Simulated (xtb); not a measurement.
# GaCOF3 (SMILES [O+]#[C-]->[Ga]([F])([F])[F]) at GFN2-xTB (GBSA dmso, surface grid tight)

Wanted: a geometry optimisation of GaCOF3. 

The results are computed with xtb 6.7.1 later snapshot.

3 further runs of the same task are left out: 3 set aside as unsound or not needed.

## 1. Starting point

GaCOF3: 6 atoms, total charge 0, spin state singlet. As SMILES, `[O+]#[C-]->[Ga]([F])([F])[F]`. The shape was relaxed beforehand at GFN2-xTB. The run starts from this shape.

Bond lengths: Ga1–C2 2.170 Å, C2–O3 1.108 Å, Ga1–F4 1.732 Å, Ga1–F5 1.712 Å, Ga1–F6 1.733 Å. Angles: Ga1–C2–O3 141.8°, C2–Ga1–F4 87.8°, C2–Ga1–F5 112.9°, C2–Ga1–F6 86.7°, F4–Ga1–F5 120.5°, F4–Ga1–F6 115.7°, F5–Ga1–F6 120.4°.

## 2. A geometry optimisation at GFN2-xTB (GBSA dmso, surface grid tight)

File xcontrol:

```
$gbsa
   gbsagrid=tight
$end
```

File input.xyz:

```xyz
6

Ga    -0.07725     0.14478    -0.78327
C     -0.06060     0.13228     1.38656
O      0.25596    -0.48311     2.25142
F      1.65098     0.04544    -0.73142
F     -0.84821     1.52696    -1.43646
F     -0.92087    -1.36635    -0.68683
```

The run is started by

```console
$ xtb input.xyz --gbsa dmso --opt --input xcontrol --gfn 2 > xtb.out
```

Output:

```text
* xtb version 6.7.1
[...]
      * Solvation model:               GBSA
        Solvent                        dmso
[...]
        Solvent mass                       7.8130E+01 g/mol
[...]
          :  # basis functions                  30          :
[...]
          :  # electrons                        34          :
[...]
          :  Hamiltonian                  GFN2-xTB          :
[...]
          :  net charge                          0          :
          :  unpaired electrons                  0          :
[...]
   *** convergence criteria satisfied after 12 iterations ***
[...]
   *** GEOMETRY OPTIMIZATION CONVERGED AFTER 20 ITERATIONS ***
[...]
   *** convergence criteria satisfied after 3 iterations ***
[...]
         ::                     SUMMARY                     ::
         :::::::::::::::::::::::::::::::::::::::::::::::::::::
         :: total energy             -21.715261692679 Eh    ::
         :: w/o Gsasa/hb/shift       -21.712402455205 Eh    ::
         :: gradient norm              0.000943056095 Eh/a0 ::
         :: HOMO-LUMO gap              3.511067794661 eV    ::
         ::.................................................::
         :: SCC energy               -21.814077732891 Eh    ::
         :: -> isotropic ES            0.109590171913 Eh    ::
         :: -> anisotropic ES          0.000464874603 Eh    ::
         :: -> anisotropic XC         -0.000568644001 Eh    ::
         :: -> dispersion             -0.002982576601 Eh    ::
         :: -> Gsolv                  -0.016882477220 Eh    ::
         ::    -> Gelec               -0.014023239746 Eh    ::
         ::    -> Gsasa               -0.008020975619 Eh    ::
         ::    -> Ghb                  0.000000000000 Eh    ::
         ::    -> Gshift               0.005161738145 Eh    ::
[...]
        17        2.0000           -0.5192258             -14.1289 (HOMO)
        18                         -0.3901964             -10.6178 (LUMO)
[...]
     #   Z          covCN         q      C6AA      α(0)
     1  31          2.886     0.157   214.749    32.863
     2   6          1.661     0.299    24.756     8.072
     3   8          0.856     0.178    12.938     4.823
     4   9          0.694    -0.213    11.385     3.984
     5   9          0.694    -0.207    11.322     3.973
     6   9          0.694    -0.213    11.388     3.984
[...]
     #   Z sym  total        # sym  WBO       # sym  WBO       # sym  WBO
 ---------------------------------------------------------------------------
     1  31      4.002 --     5      1.148     4      1.134     6      1.133
                             2      0.554
     2   6      3.461 --     3      2.729     1      0.554
     3   8      2.793 --     2      2.729
     4   9      1.333 --     1      1.134
     5   9      1.341 --     1      1.148
     6   9      1.332 --     1      1.133
 ---------------------------------------------------------------------------
[...]
molecular dipole:
                 x           y           z       tot (Debye)
 q only:        0.031      -0.035       2.631
   full:        0.031      -0.034       2.603       6.616
molecular quadrupole (traceless):
[...]
          | TOTAL ENERGY              -21.715261692679 Eh   |
          | GRADIENT NORM               0.000943056095 Eh/α |
          | HOMO-LUMO GAP               3.511067794661 eV   |
           -------------------------------------------------
[...]
```

Standard error:

```text
normal termination of xtb
```

It also wrote xtbopt.xyz:

```text
6
 energy: -21.715261692679 gnorm: 0.000943056095 xtb: 6.7.1
Ga          -0.02407810605154        0.04068449156580       -0.77045475439369
C            0.00229185093369        0.01085914175206        1.39339310122923
O            0.07448659474926       -0.12463836185065        2.48370048694958
F            1.68375211359513       -0.01342111040921       -1.01472171945266
F           -0.84229767042170        1.51985535082510       -1.09611856819987
F           -0.89414478280484       -1.43333951188309       -0.99579854613260
```

Run time: 0.086 s. Hardware: 1 thread of Arm Neoverse V1, shared host.

The path in brief:

| step | energy from the first frame kept (eV) |
| --- | --- |
| 0 | 0.0000 |
| 1 | -0.0145 |
| 2 | -0.0192 |
| 3 | -0.0215 |
| 4 | -0.0260 |
| 5 | -0.0288 |
| 6 | -0.0306 |
| 7 | -0.0322 |
| 8 | -0.0337 |
| 9 | -0.0348 |
| 10 | -0.0356 |
| 11 | -0.0362 |
| 12 | -0.0367 |
| 13 | -0.0367 |
| 14 | -0.0373 |
| 15 | -0.0374 |
| 16 | -0.0377 |
| 17 | -0.0378 |
| 18 | -0.0379 |
| 19 | -0.0380 |

After the run. Bond lengths: Ga1–C2 2.164 Å, C2–O3 1.101 Å, Ga1–F4 1.726 Å, Ga1–F5 1.721 Å, Ga1–F6 1.726 Å. Angles: Ga1–C2–O3 173.0°, C2–Ga1–F4 97.4°, C2–Ga1–F5 101.9°, C2–Ga1–F6 97.2°, F4–Ga1–F5 118.1°, F4–Ga1–F6 117.0°, F5–Ga1–F6 118.0°.

## 3. Outcome

Level: GFN2-xTB (GBSA dmso, surface grid tight).

| quantity | value |
| --- | --- |
| total energy at the end | -21.71526 Eh |
| dipole moment | 6.62 D |
| HOMO energy | -14.13 eV |
| LUMO energy | -10.62 eV |
| HOMO–LUMO gap | 3.51 eV |
| dispersion energy | -7.83 kJ/mol |
| solvent term in the energy | -44.3 kJ/mol |
| mean polarisability (D4 model) | 57.7 bohr³ |

At the final geometry: Bond lengths: Ga1–C2 2.164 Å, C2–O3 1.101 Å, Ga1–F4 1.726 Å, Ga1–F5 1.721 Å, Ga1–F6 1.726 Å. Angles: Ga1–C2–O3 173.0°, C2–Ga1–F4 97.4°, C2–Ga1–F5 101.9°, C2–Ga1–F6 97.2°, F4–Ga1–F5 118.1°, F4–Ga1–F6 117.0°, F5–Ga1–F6 118.0°. The optimisation took 20 steps and changed the energy by -0.038 eV. Mulliken charges run from -0.21 on F6 to +0.30 on C2.
